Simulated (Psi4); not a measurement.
# KBr (SMILES [K][Br]) at wB97M-V/6-31G(d) (spherical functions, sweep point 7)

Aim: the vertical electron affinity of KBr at wB97M-V/6-31G* (spherical functions, sweep point 7), from 2 runs. 

The calculation is run with Psi4 1.11.

4 further runs of the same task are left out: 4 set aside as unsound or not needed.

## Step 1: The structure to begin with

KBr has 2 atoms, charge 0, and is taken as a singlet. SMILES: `[K][Br]`. The shape is that of a PBE0-D4/def2-TZVP optimisation.

Bond lengths: K1–Br2 2.848 Å.

## Step 2: A single-point energy at wB97M-V/6-31G(d) (spherical functions, sweep point 7)

calc.dat reads:

```
memory 1600 mb

molecule geom {
  0 1
  K      1.227000    -0.459700     0.613400
  Br    -1.197500     0.399500    -0.609300
  symmetry c1
}

set {
  basis                6-31G*
  reference            rks
  puream               true
  scf_type             pk
  dft_radial_points    99
  dft_spherical_points 590
  d_convergence        1e-10
  e_convergence        1e-10
}

e_tot, wfn = energy('wb97m-v', return_wfn=True)
print_variables()
```

Command:

```bash
$ psi4 -i calc.dat -o calc.out -n 1
```

calc.out:

```text
[...]
  Running in c1 symmetry.
[...]
  Nuclear repulsion =  123.558984027660927
[...]
  Multiplicity = 1
[...]
  Nalpha       = 27
  Nbeta        = 27
[...]
    Number of basis functions: 54
[...]
   @RKS iter   1: -3173.28750879379595   -1.58815e+00   2.63970e-02 ADIIS/DIIS
[...]
   @RKS iter  13: -3173.64641925689739    0.00000e+00   1.58394e-11 DIIS
[...]
    Orbital Energies [Eh]
    ---------------------
    Doubly Occupied:
       1A   -483.342582     2A   -130.174288     3A    -62.691132
       4A    -56.379830     5A    -56.379694     6A    -56.379694
       7A    -13.436390     8A    -10.713875     9A    -10.713875
      10A    -10.713200    11A     -8.773766    12A     -6.552361
      13A     -6.551316    14A     -6.551316    15A     -2.614366
      16A     -2.614025    17A     -2.614025    18A     -2.613173
      19A     -2.613163    20A     -1.535360    21A     -0.883790
      22A     -0.883790    23A     -0.882296    24A     -0.747649
      25A     -0.295576    26A     -0.285413    27A     -0.285413
[...]
  @RKS Final Energy: -3173.64641925689739
   => Energetics <=
    Nuclear Repulsion Energy =            123.5589840276609266
    One-Electron Energy =               -4656.7591684357430495
    Two-Electron Energy =                1458.4258067332850715
    DFT Exchange-Correlation Energy =     -99.0995745776581600
    Empirical Dispersion Energy =           0.0000000000000000
    VV10 Nonlocal Energy =                  0.2275329955583693
    Total Energy =                      -3173.6464192568973885
[...]
 Multipole Moments:
 ------------------------------------------------------------------------------------
     Multipole            Electronic (a.u.)      Nuclear  (a.u.)        Total (a.u.)
 ------------------------------------------------------------------------------------
 L = 1.  Multiply by 2.5417464519 to convert [e a0] to [Debye]
 Dipole X            :         -0.0000000            0.0000000           -0.0000000
 Dipole Y            :         -0.0000000            0.0000000           -0.0000000
 Dipole Z            :         -1.7902013            6.1963981            4.4061967
 Magnitude           :                                                    4.4061967
[...]
```

It took 13 s on 1 thread of Intel Xeon 6975P-C (Granite Rapids), shared host; peak memory 0.54 GiB.

## Step 3: The doublet anion, same level

input.dat reads:

```
memory 1.6 GB

molecule {
  -1 2
  K      1.227000    -0.459700     0.613400
  Br    -1.197500     0.399500    -0.609300
  symmetry c1
}

set reference uks
set puream true
set scf_type pk
set dft_radial_points 99
set dft_spherical_points 590
set d_convergence 1e-10
set e_convergence 1e-10
set maxiter 150

E, wfn = energy('wb97m-v/6-31G*', return_wfn=True)
print_variables()
```

Command:

```bash
$ psi4 input.dat output.dat -n 1
```

output.dat:

```text
[...]
  Running in c1 symmetry.
[...]
  Nuclear repulsion =  123.558984027660927
[...]
  Multiplicity = 2
[...]
  Nalpha       = 28
  Nbeta        = 27
[...]
    Number of basis functions: 54
[...]
   @UKS iter   1: -3173.29386522115192   -1.59451e+00   2.64469e-02 DIIS/ADIIS
[...]
   @UKS iter  14: -3173.66100783172169   -9.09495e-13   3.39944e-11 DIIS
[...]
   @S^2 Observed:                7.503708009E-01
[...]
    Orbital Energies [Eh]
    ---------------------
    Alpha Occupied:
       1A   -483.224109     2A   -129.988205     3A    -62.572589
       4A    -56.261216     5A    -56.261216     6A    -56.261207
       7A    -13.251985     8A    -10.529276     9A    -10.529276
      10A    -10.528518    11A     -8.655152    12A     -6.433348
      13A     -6.432910    14A     -6.432910    15A     -2.495439
      16A     -2.495257    17A     -2.495257    18A     -2.494882
      19A     -2.494872    20A     -1.355069    21A     -0.706223
      22A     -0.704627    23A     -0.704627    24A     -0.627194
      25A     -0.177435    26A     -0.168733    27A     -0.168733
      28A     -0.003552
    Alpha Virtual:
[...]
  @UKS Final Energy: -3173.66100783172169
   => Energetics <=
    Nuclear Repulsion Energy =            123.5589840276609266
    One-Electron Energy =               -4664.3242500020724037
    Two-Electron Energy =                1465.9954203374104509
    DFT Exchange-Correlation Energy =     -99.1211016584449567
    Empirical Dispersion Energy =           0.0000000000000000
    VV10 Nonlocal Energy =                  0.2299394637242741
    Total Energy =                      -3173.6610078317216903
[...]
 Multipole Moments:
 ------------------------------------------------------------------------------------
     Multipole            Electronic (a.u.)      Nuclear  (a.u.)        Total (a.u.)
 ------------------------------------------------------------------------------------
 L = 1.  Multiply by 2.5417464519 to convert [e a0] to [Debye]
 Dipole X            :         -0.0000000            0.0000000           -0.0000000
 Dipole Y            :         -0.0000000            0.0000000           -0.0000000
 Dipole Z            :         -7.7515800            6.1963981           -1.5551820
 Magnitude           :                                                    1.5551820
[...]
```

It took 12 s on 1 thread of Intel Xeon 6975P-C (Granite Rapids), shared host; peak memory 0.54 GiB.

## Step 4: Results

Level: wB97M-V/6-31G* (spherical functions, sweep point 7).

| quantity | value |
| --- | --- |
| singlet KBr: total energy | -3173.64642 Eh |
| singlet KBr: dipole moment | 11.20 D |
| singlet KBr: HOMO energy | -7.77 eV |
| singlet KBr: LUMO energy | -1.02 eV |
| singlet KBr: HOMO–LUMO gap | 6.74 eV |
| doublet anion: total energy | -3173.66101 Eh |
| doublet anion: HOMO energy (highest over α and β) | -0.10 eV |
| doublet anion: LUMO energy (lowest over α and β) | 2.98 eV |
| doublet anion: ⟨S²⟩ | 0.750 |
| vertical electron affinity (to the doublet anion) | 0.397 eV |

In words: At fixed nuclei the extra electron is bound by 0.40 eV (9.2 kcal/mol). The basis has no diffuse functions, so the error can be as large as this value.
